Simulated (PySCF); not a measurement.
# GeNH3Cl (SMILES [NH2][GeH][Cl]), step by step

We compute a geometry optimisation (UPBE/cc-pVDZ-PP), then the energy (ROCCSD(T)/MINAO) of GeNH3Cl. 

The calculation is run with PySCF 2.14.0.

1 further run of the same task is left out (for a faulty analytic Hessian).

## 1. The system as given

The species is GeNH3Cl (6 atoms), meant as a doublet with charge 0. SMILES: `[NH2][GeH][Cl]`. All atoms were displaced at random from a relaxed shape. The run starts from this shape.

Bond lengths: N1–Ge2 1.763 Å, Ge2–Cl3 2.163 Å, N1–H5 1.109 Å, Ge2–H6 1.555 Å. Angles: N1–Ge2–Cl3 100.7°, N1–Ge2–H6 108.3°, Cl3–Ge2–H6 102.4°, Ge2–N1–H5 119.9°. A long bond or contact: N1–H4 1.224 Å.

## 2. A geometry optimisation at UPBE/cc-pVDZ-PP (density fitting with def2-universal-jkfit, core potential) (run 1)

Contents of run.py:

```python
# [NH2][GeH][Cl]
from pyscf import gto, dft
from pyscf.geomopt.geometric_solver import kernel as optimise

mol = gto.M(
    atom='''
N     -0.295242     0.261919    -0.783908
Ge     0.044183    -0.103872     0.907434
Cl     1.260810    -1.880550     0.698070
H     -0.975358     1.279356    -0.762070
H     -0.840089    -0.474214    -1.409457
H      1.065966     0.941304     1.437973
''',
    ecp={'Ge': 'cc-pvdz-pp'},
    spin=1,
    basis={'default': 'cc-pvdz-pp', 'N': 'cc-pvdz', 'Cl': 'cc-pvdz', 'H': 'cc-pvdz'},
    max_memory=1860,
    verbose=3,
)

calc0 = dft.UKS(mol)
calc0.xc = 'pbe'
calc0 = calc0.density_fit(auxbasis='def2-universal-jkfit')
calc0 = calc0.newton()
converged, mol_eq = optimise(calc0, maxsteps=100, convergence_set='GAU_TIGHT')
print('converged:', converged)
print(mol_eq.tostring())

calc0.reset(mol_eq)
mol = mol_eq
calc0.kernel()
etot = calc0.e_tot
print('E = %.10f Eh' % etot)
```

Run with:

```bash
$ OMP_NUM_THREADS=1 python run.py
```

Output:

```text
convergence_set           GAU_TIGHT
maxiter                   100
----------------------------------------------------------
Custom engine selected.
Bonds will be generated from interatomic distances less than 1.20 times sum of covalent radii
Creating artificial bond to isolated atom: 4-1
18 internal coordinates being used (instead of 18 Cartesians)
Internal coordinate system (atoms numbered from 1):
Distance 1-2
Distance 1-5
Distance 1-4
Distance 2-3
Distance 2-6
Angle 2-1-5
Angle 2-1-4
Angle 4-1-5
Angle 1-2-3
Angle 1-2-6
Angle 3-2-6
Dihedral 5-1-2-3
Dihedral 5-1-2-6
Dihedral 4-1-2-3
Dihedral 4-1-2-6
Translation-X 1-6
Translation-Y 1-6
Translation-Z 1-6
Rotation-A 1-6
Rotation-B 1-6
Rotation-C 1-6
> ===== Optimization Info: ====
> Job type: Energy minimization
> Maximum number of optimization cycles: 100
> Initial / maximum trust radius (Angstrom): 0.100 / 0.300
> Convergence Criteria:
> Will converge when all 5 criteria are reached:
>  |Delta-E| < 1.00e-06
>  RMS-Grad  < 1.00e-05
>  Max-Grad  < 1.50e-05
>  RMS-Disp  < 4.00e-05
>  Max-Disp  < 6.00e-05
> === End Optimization Info ===

Geometry optimization cycle 1
Cartesian coordinates (Angstrom)
 Atom        New coordinates             dX        dY        dZ
   N  -0.295242   0.261919  -0.783908    0.000000  0.000000  0.000000
  Ge   0.044183  -0.103872   0.907434    0.000000  0.000000  0.000000
  Cl   1.260810  -1.880550   0.698070    0.000000  0.000000  0.000000
   H  -0.975358   1.279356  -0.762070    0.000000  0.000000  0.000000
   H  -0.840089  -0.474214  -1.409457    0.000000  0.000000  0.000000
   H   1.065966   0.941304   1.437973    0.000000  0.000000 -0.000000

WARN: Mole.unit (angstrom) is changed to Bohr

WARN: HOMO -0.417145071490512 >= LUMO -0.41714507149051

converged SCF energy = -811.083233757933  <S^2> = 0.75199592  2S+1 = 2.0019949
--------------- SecondOrderDFUKS_Scanner gradients ---------------
         x                y                z
0 N     0.0766046760    -0.0580007806     0.0759676494
1 Ge     0.0015029305     0.0130766337    -0.0517629569
2 Cl    -0.0099991902     0.0177123757    -0.0006519324
3 H    -0.0425434780     0.0691296458     0.0080924268
4 H    -0.0214149659    -0.0328347361    -0.0305087880
5 H    -0.0041571678    -0.0091392812    -0.0011637097
----------------------------------------------
cycle 1: E = -811.083233758  dE = -811.083  norm(grad) = 0.165814
Step    0 : Gradient = 6.769e-02/1.225e-01 (rms/max) Energy = -811.0832337579
Hessian Eigenvalues: 2.30000e-02 4.42574e-02 5.00000e-02 ... 2.41943e-01 2.92240e-01 3.26975e-01

Geometry optimization cycle 2
Cartesian coordinates (Angstrom)
 Atom        New coordinates             dX        dY        dZ
   N  -0.355212   0.333080  -0.810272   -0.059970  0.071161 -0.026364
  Ge   0.048933  -0.117937   0.937484    0.004750 -0.014065  0.030050
  Cl   1.291694  -1.921096   0.706496    0.030884 -0.040546  0.008426
   H  -0.911966   1.120045  -0.815772    0.063392 -0.159311 -0.053702
   H  -0.876301  -0.362408  -1.385721   -0.036212  0.111806  0.023736
   H   1.063319   0.973803   1.456579   -0.002647  0.032499  0.018606
converged SCF energy = -811.109106978391  <S^2> = 0.75206948  2S+1 = 2.0020684
--------------- SecondOrderDFUKS_Scanner gradients ---------------
         x                y                z
0 N    -0.0249030527     0.0508568535     0.0169476733
1 Ge     0.0003169131     0.0069117052    -0.0111223296
2 Cl    -0.0026912658     0.0054691553    -0.0002169711
3 H     0.0366351555    -0.0588716041     0.0020802363
4 H    -0.0083956584    -0.0008282561    -0.0081837517
5 H    -0.0009464597    -0.0036134267     0.0004729204
----------------------------------------------
cycle 2: E = -811.109106978  dE = -0.0258732  norm(grad) = 0.093098
Step    1 : Displace = 1.010e-01/1.798e-01 (rms/max) Trust = 1.000e-01 (=) Grad = 3.801e-02/6.937e-02 (rms/max) E (change) = -811.1091069784 (-2.587e-02) Quality = 0.650
Hessian Eigenvalues: 2.29998e-02 4.42434e-02 4.99999e-02 ... 2.48617e-01 3.01952e-01 3.20688e-01

Geometry optimization cycle 3
Cartesian coordinates (Angstrom)
 Atom        New coordinates             dX        dY        dZ
   N  -0.369221   0.335570  -0.815495   -0.014009  0.002490 -0.005223
  Ge   0.069646  -0.159068   0.958077    0.020712 -0.041132  0.020593
  Cl   1.324243  -1.983079   0.730655    0.032549 -0.061983  0.024160
   H  -0.989309   1.231480  -0.881239   -0.077343  0.111435 -0.065468
   H  -0.843409  -0.374864  -1.357720    0.032892 -0.012456  0.028001
   H   1.067985   0.979709   1.455968    0.004666  0.005906 -0.000611
converged SCF energy = -811.112035881403  <S^2> = 0.75231118  2S+1 = 2.0023098
--------------- SecondOrderDFUKS_Scanner gradients ---------------
         x                y                z
0 N     0.0123039687    -0.0436744070    -0.0054887313
1 Ge     0.0022125722    -0.0012331578     0.0003315372
2 Cl     0.0001776682    -0.0003246298     0.0009583442
3 H    -0.0223946866     0.0318653747    -0.0045078568
4 H     0.0073293990     0.0130207236     0.0075717331
5 H     0.0003934189     0.0002692938     0.0011129733
----------------------------------------------
cycle 3: E = -811.112035881  dE = -0.0029289  norm(grad) = 0.0625768
Step    2 : Displace = 7.416e-02/1.500e-01 (rms/max) Trust = 1.000e-01 (=) Grad = 2.555e-02/4.571e-02 (rms/max) E (change) = -811.1120358814 (-2.929e-03) Quality = 0.289
Hessian Eigenvalues: 2.29945e-02 4.39247e-02 4.99991e-02 ... 2.58293e-01 3.12987e-01 4.50264e-01

Geometry optimization cycle 4
Cartesian coordinates (Angstrom)
 Atom        New coordinates             dX        dY        dZ
   N  -0.365316   0.344632  -0.810160    0.003905  0.009062  0.005335
[... 5 lines left out ...]
converged SCF energy = -811.114681591433  <S^2> = 0.75226029  2S+1 = 2.002259
[... 45 lines left out ...]
converged SCF energy = -811.114872926417  <S^2> = 0.75225725  2S+1 = 2.002256
[... 45 lines left out ...]
converged SCF energy = -811.114892954541  <S^2> = 0.75227528  2S+1 = 2.002274
[... 45 lines left out ...]
converged SCF energy = -811.114900897758  <S^2> = 0.75229808  2S+1 = 2.0022968
[... 45 lines left out ...]
converged SCF energy = -811.114901061186  <S^2> = 0.75230602  2S+1 = 2.0023047
[... 45 lines left out ...]
converged SCF energy = -811.114900873603  <S^2> = 0.75230725  2S+1 = 2.0023059
[... 45 lines left out ...]
converged SCF energy = -811.114900923042  <S^2> = 0.75230721  2S+1 = 2.0023059
[... 45 lines left out ...]
converged SCF energy = -811.114900928212  <S^2> = 0.75230714  2S+1 = 2.0023058
[... 45 lines left out ...]
converged SCF energy = -811.114900928956  <S^2> = 0.75230711  2S+1 = 2.0023058
[... 45 lines left out ...]
converged SCF energy = -811.11490092924  <S^2> = 0.7523071  2S+1 = 2.0023058
[... 45 lines left out ...]
converged SCF energy = -811.114900929459  <S^2> = 0.75230708  2S+1 = 2.0023058
[... 45 lines left out ...]
converged SCF energy = -811.114900929603  <S^2> = 0.75230707  2S+1 = 2.0023057
[... 45 lines left out ...]
converged SCF energy = -811.114900929685  <S^2> = 0.75230705  2S+1 = 2.0023057
[... 45 lines left out ...]
converged SCF energy = -811.114900929695  <S^2> = 0.75230704  2S+1 = 2.0023057
[... 45 lines left out ...]
converged SCF energy = -811.114900929632  <S^2> = 0.75230702  2S+1 = 2.0023057
[... 45 lines left out ...]
converged SCF energy = -811.114900929485  <S^2> = 0.75230701  2S+1 = 2.0023057
[... 45 lines left out ...]
converged SCF energy = -811.114900929264  <S^2> = 0.75230699  2S+1 = 2.0023057
[... 45 lines left out ...]
converged SCF energy = -811.114900928955  <S^2> = 0.75230697  2S+1 = 2.0023056
[... 45 lines left out ...]
converged SCF energy = -811.114900928561  <S^2> = 0.75230695  2S+1 = 2.0023056
[... 45 lines left out ...]
converged SCF energy = -811.114900928084  <S^2> = 0.75230694  2S+1 = 2.0023056
[... 45 lines left out ...]
converged SCF energy = -811.114900927509  <S^2> = 0.75230692  2S+1 = 2.0023056
[... 45 lines left out ...]
converged SCF energy = -811.114900926842  <S^2> = 0.7523069  2S+1 = 2.0023056
[... 45 lines left out ...]
converged SCF energy = -811.114900926078  <S^2> = 0.75230688  2S+1 = 2.0023055
[... 45 lines left out ...]
converged SCF energy = -811.114900925209  <S^2> = 0.75230686  2S+1 = 2.0023055
[... 45 lines left out ...]
converged SCF energy = -811.114900924238  <S^2> = 0.75230684  2S+1 = 2.0023055
[... 45 lines left out ...]
converged SCF energy = -811.114900923162  <S^2> = 0.75230682  2S+1 = 2.0023055
[... 45 lines left out ...]
converged SCF energy = -811.114900921976  <S^2> = 0.7523068  2S+1 = 2.0023055
[... 45 lines left out ...]
converged SCF energy = -811.114900920672  <S^2> = 0.75230677  2S+1 = 2.0023054
[... 45 lines left out ...]
converged SCF energy = -811.114900919259  <S^2> = 0.75230675  2S+1 = 2.0023054
[... 46 lines left out ...]
converged SCF energy = -811.114900919315  <S^2> = 0.75230674  2S+1 = 2.0023054
[... 45 lines left out ...]
converged SCF energy = -811.114900922037  <S^2> = 0.75230672  2S+1 = 2.0023054
[... 45 lines left out ...]
converged SCF energy = -811.11490092739  <S^2> = 0.75230669  2S+1 = 2.0023054
[... 45 lines left out ...]
converged SCF energy = -811.114900937576  <S^2> = 0.75230663  2S+1 = 2.0023053
[... 45 lines left out ...]
converged SCF energy = -811.114900951874  <S^2> = 0.75230647  2S+1 = 2.0023051
[... 45 lines left out ...]
converged SCF energy = -811.114900959477  <S^2> = 0.75230623  2S+1 = 2.0023049
[... 45 lines left out ...]
converged SCF energy = -811.114900959268  <S^2> = 0.75230609  2S+1 = 2.0023048
[... 45 lines left out ...]
converged SCF energy = -811.114900957982  <S^2> = 0.75230603  2S+1 = 2.0023047
[... 45 lines left out ...]
converged SCF energy = -811.114900956218  <S^2> = 0.752306  2S+1 = 2.0023047
[... 45 lines left out ...]
converged SCF energy = -811.114900954398  <S^2> = 0.75230598  2S+1 = 2.0023046
[... 45 lines left out ...]
converged SCF energy = -811.114900952528  <S^2> = 0.75230595  2S+1 = 2.0023046
[... 45 lines left out ...]
converged SCF energy = -811.114900950608  <S^2> = 0.75230593  2S+1 = 2.0023046
[... 45 lines left out ...]
converged SCF energy = -811.114900948422  <S^2> = 0.7523059  2S+1 = 2.0023046
[... 21 lines left out ...]
   H   1.076091   1.030870   1.452608   -0.000011  0.000028 -0.000013
converged SCF energy = -811.114900947285  <S^2> = 0.75230589  2S+1 = 2.0023046
--------------- SecondOrderDFUKS_Scanner gradients ---------------
         x                y                z
0 N    -0.0000010651     0.0000095163     0.0000003433
1 Ge     0.0000099303    -0.0000033871    -0.0000023386
2 Cl    -0.0000317301    -0.0000333296    -0.0000217523
3 H    -0.0000023085    -0.0000065106    -0.0000023448
4 H     0.0000089751    -0.0000043570    -0.0000136333
5 H     0.0000017738    -0.0000199978    -0.0000029112
----------------------------------------------
cycle 87: E = -811.114900947  dE = 1.13675e-09  norm(grad) = 5.95679e-05
Step   86 : Displace = 4.001e-06/6.255e-06 (rms/max) Trust = 4.000e-06 (=) Grad = 1.025e-05/1.399e-05 (rms/max) E (change) = -811.1149009473 (+1.137e-09) Quality = -0.490
Hessian Eigenvalues: 1.62953e-03 2.45762e-03 2.66234e-02 ... 3.63398e-01 4.03454e-01 5.13654e-01

Geometry optimization cycle 88
Cartesian coordinates (Angstrom)
 Atom        New coordinates             dX        dY        dZ
   N  -0.364076   0.371780  -0.799559    0.000001 -0.000016 -0.000009
  Ge   0.059166  -0.098778   0.978926    0.000001  0.000012 -0.000001
  Cl   1.286296  -1.936411   0.721572    0.000013  0.000017  0.000031
   H  -1.014286   1.170992  -0.858546   -0.000003 -0.000020 -0.000018
   H  -0.783932  -0.406714  -1.329530   -0.000002 -0.000025  0.000007
   H   1.076079   1.030898   1.452595   -0.000011  0.000028 -0.000013
converged SCF energy = -811.114900946139  <S^2> = 0.75230587  2S+1 = 2.0023045
--------------- SecondOrderDFUKS_Scanner gradients ---------------
         x                y                z
0 N    -0.0000008433     0.0000095831     0.0000002441
1 Ge     0.0000100820    -0.0000034928    -0.0000025007
2 Cl    -0.0000318124    -0.0000333192    -0.0000216899
3 H    -0.0000023799    -0.0000066380    -0.0000023222
4 H     0.0000088400    -0.0000042841    -0.0000135145
5 H     0.0000016919    -0.0000199378    -0.0000028365
----------------------------------------------
cycle 88: E = -811.114900946  dE = 1.14562e-09  norm(grad) = 5.95654e-05
Step   87 : Displace = 4.000e-06/6.273e-06 (rms/max) Trust = 4.000e-06 (=) Grad = 1.017e-05/1.385e-05 (rms/max) E (change) = -811.1149009461 (+1.146e-09) Quality = -0.492
Hessian Eigenvalues: 1.62953e-03 2.45762e-03 2.66234e-02 ... 3.63398e-01 4.03454e-01 5.13654e-01

Geometry optimization cycle 89
Cartesian coordinates (Angstrom)
 Atom        New coordinates             dX        dY        dZ
   N  -0.364075   0.371763  -0.799568    0.000001 -0.000017 -0.000009
  Ge   0.059167  -0.098765   0.978925    0.000001  0.000012 -0.000001
  Cl   1.286309  -1.936394   0.721603    0.000013  0.000017  0.000031
   H  -1.014288   1.170972  -0.858564   -0.000003 -0.000020 -0.000018
   H  -0.783934  -0.406740  -1.329523   -0.000002 -0.000026  0.000007
   H   1.076068   1.030927   1.452581   -0.000012  0.000028 -0.000014
converged SCF energy = -811.114900944954  <S^2> = 0.75230586  2S+1 = 2.0023045
--------------- SecondOrderDFUKS_Scanner gradients ---------------
         x                y                z
0 N    -0.0000005861     0.0000096558     0.0000001721
1 Ge     0.0000101435    -0.0000035589    -0.0000023875
2 Cl    -0.0000318368    -0.0000333516    -0.0000217220
3 H    -0.0000024701    -0.0000066522    -0.0000023255
4 H     0.0000087083    -0.0000043113    -0.0000134870
5 H     0.0000016224    -0.0000198940    -0.0000028524
----------------------------------------------
cycle 89: E = -811.114900945  dE = 1.18496e-09  norm(grad) = 5.95923e-05
Step   88 : Displace = 4.002e-06/6.281e-06 (rms/max) Trust = 4.000e-06 (=) Grad = 1.010e-05/1.370e-05 (rms/max) E (change) = -811.1149009450 (+1.185e-09) Quality = -0.504
Hessian Eigenvalues: 1.62953e-03 2.45762e-03 2.66234e-02 ... 3.63398e-01 4.03454e-01 5.13654e-01

Geometry optimization cycle 90
Cartesian coordinates (Angstrom)
 Atom        New coordinates             dX        dY        dZ
   N  -0.364074   0.371747  -0.799576    0.000001 -0.000017 -0.000009
  Ge   0.059167  -0.098753   0.978925    0.000001  0.000012 -0.000001
  Cl   1.286323  -1.936377   0.721634    0.000014  0.000017  0.000031
   H  -1.014291   1.170952  -0.858583   -0.000003 -0.000020 -0.000018
   H  -0.783936  -0.406766  -1.329516   -0.000002 -0.000026  0.000007
   H   1.076056   1.030955   1.452567   -0.000012  0.000029 -0.000014
converged SCF energy = -811.114900943762  <S^2> = 0.75230585  2S+1 = 2.0023045
--------------- SecondOrderDFUKS_Scanner gradients ---------------
         x                y                z
0 N    -0.0000003671     0.0000097127     0.0000000734
1 Ge     0.0000102816    -0.0000036553    -0.0000025385
2 Cl    -0.0000319133    -0.0000333412    -0.0000216656
3 H    -0.0000025386    -0.0000067735    -0.0000023003
4 H     0.0000085763    -0.0000042410    -0.0000133732
5 H     0.0000015451    -0.0000198375    -0.0000027806
----------------------------------------------
cycle 90: E = -811.114900944  dE = 1.19246e-09  norm(grad) = 5.95913e-05
Step   89 : Displace = 4.001e-06/6.297e-06 (rms/max) Trust = 4.000e-06 (=) Grad = 1.002e-05/1.357e-05 (rms/max) E (change) = -811.1149009438 (+1.192e-09) Quality = -0.505
Hessian Eigenvalues: 1.62953e-03 2.45762e-03 2.66234e-02 ... 3.63398e-01 4.03454e-01 5.13654e-01

Geometry optimization cycle 91
Cartesian coordinates (Angstrom)
 Atom        New coordinates             dX        dY        dZ
   N  -0.364073   0.371730  -0.799585    0.000001 -0.000017 -0.000009
  Ge   0.059168  -0.098740   0.978924    0.000000  0.000012 -0.000001
  Cl   1.286336  -1.936360   0.721665    0.000014  0.000017  0.000031
   H  -1.014293   1.170932  -0.858601   -0.000003 -0.000020 -0.000019
   H  -0.783938  -0.406792  -1.329509   -0.000002 -0.000026  0.000007
   H   1.076045   1.030984   1.452553   -0.000012  0.000029 -0.000014
converged SCF energy = -811.114900942532  <S^2> = 0.75230583  2S+1 = 2.0023045
--------------- SecondOrderDFUKS_Scanner gradients ---------------
         x                y                z
0 N    -0.0000001144     0.0000097755    -0.0000000000
1 Ge     0.0000103349    -0.0000037145    -0.0000024257
2 Cl    -0.0000319352    -0.0000333710    -0.0000216986
3 H    -0.0000026254    -0.0000067862    -0.0000023003
4 H     0.0000084475    -0.0000042665    -0.0000133468
5 H     0.0000014793    -0.0000197970    -0.0000027959
----------------------------------------------
cycle 91: E = -811.114900943  dE = 1.22975e-09  norm(grad) = 5.96174e-05
Step   90 : Displace = 4.002e-06/6.301e-06 (rms/max) Trust = 4.000e-06 (=) Grad = 9.959e-06/1.342e-05 (rms/max) E (change) = -811.1149009425 (+1.230e-09) Quality = -0.516
Hessian Eigenvalues: 1.62953e-03 2.45762e-03 2.66234e-02 ... 3.63398e-01 4.03454e-01 5.13654e-01
Converged! =D

converged: True
N          -0.36407335        0.37172981       -0.79958522
Ge          0.05916778       -0.09874045        0.97892403
Cl          1.28633650       -1.93636008        0.72166508
H          -1.01429338        1.17093200       -0.85860141
H          -0.78393792       -0.40679223       -1.32950887
H           1.07604454        1.03098422        1.45255337

WARN: HOMO -0.423620587713254 >= LUMO -0.423620587713252

converged SCF energy = -811.114900942505  <S^2> = 0.75230564  2S+1 = 2.0023043
E = -811.1149009425 Eh
```

Wall time 13 min (1 thread of Arm Neoverse V1, shared host); peak memory 0.71 GiB.

Steps, from the record of the run:

| step | energy from the first frame kept (eV) | largest force (eV/Å) |
| --- | --- | --- |
| 0 | 0.0000 | 6.2986 |
| 4 | -0.8600 | 0.2278 |
| 8 | -0.8616 | 0.0208 |
| 12 | -0.8617 | 0.0039 |
| 16 | -0.8617 | 0.0020 |
| 20 | -0.8617 | 0.0020 |
| 24 | -0.8617 | 0.0020 |
| 28 | -0.8617 | 0.0020 |
| 32 | -0.8617 | 0.0020 |
| 36 | -0.8617 | 0.0019 |
| 40 | -0.8617 | 0.0019 |
| 44 | -0.8617 | 0.0019 |
| 48 | -0.8617 | 0.0019 |
| 52 | -0.8617 | 0.0019 |
| 56 | -0.8617 | 0.0019 |
| 60 | -0.8617 | 0.0019 |
| 64 | -0.8617 | 0.0019 |
| 68 | -0.8617 | 0.0022 |
| 72 | -0.8617 | 0.0026 |
| 76 | -0.8617 | 0.0026 |
| 80 | -0.8617 | 0.0026 |
| 84 | -0.8617 | 0.0026 |
| 88 | -0.8617 | 0.0026 |
| 90 | -0.8617 | 0.0026 |

After the run. Bond lengths: N1–Ge2 1.888 Å, Ge2–Cl3 2.225 Å, N1–H4 1.032 Å, N1–H5 1.031 Å, Ge2–H6 1.592 Å. Angles: N1–Ge2–Cl3 102.7°, N1–Ge2–H6 104.3°, Cl3–Ge2–H6 105.6°, Ge2–N1–H4 112.8°, Ge2–N1–H5 112.8°, H4–N1–H5 107.4°.

(Part 1 of 2 ends here.)
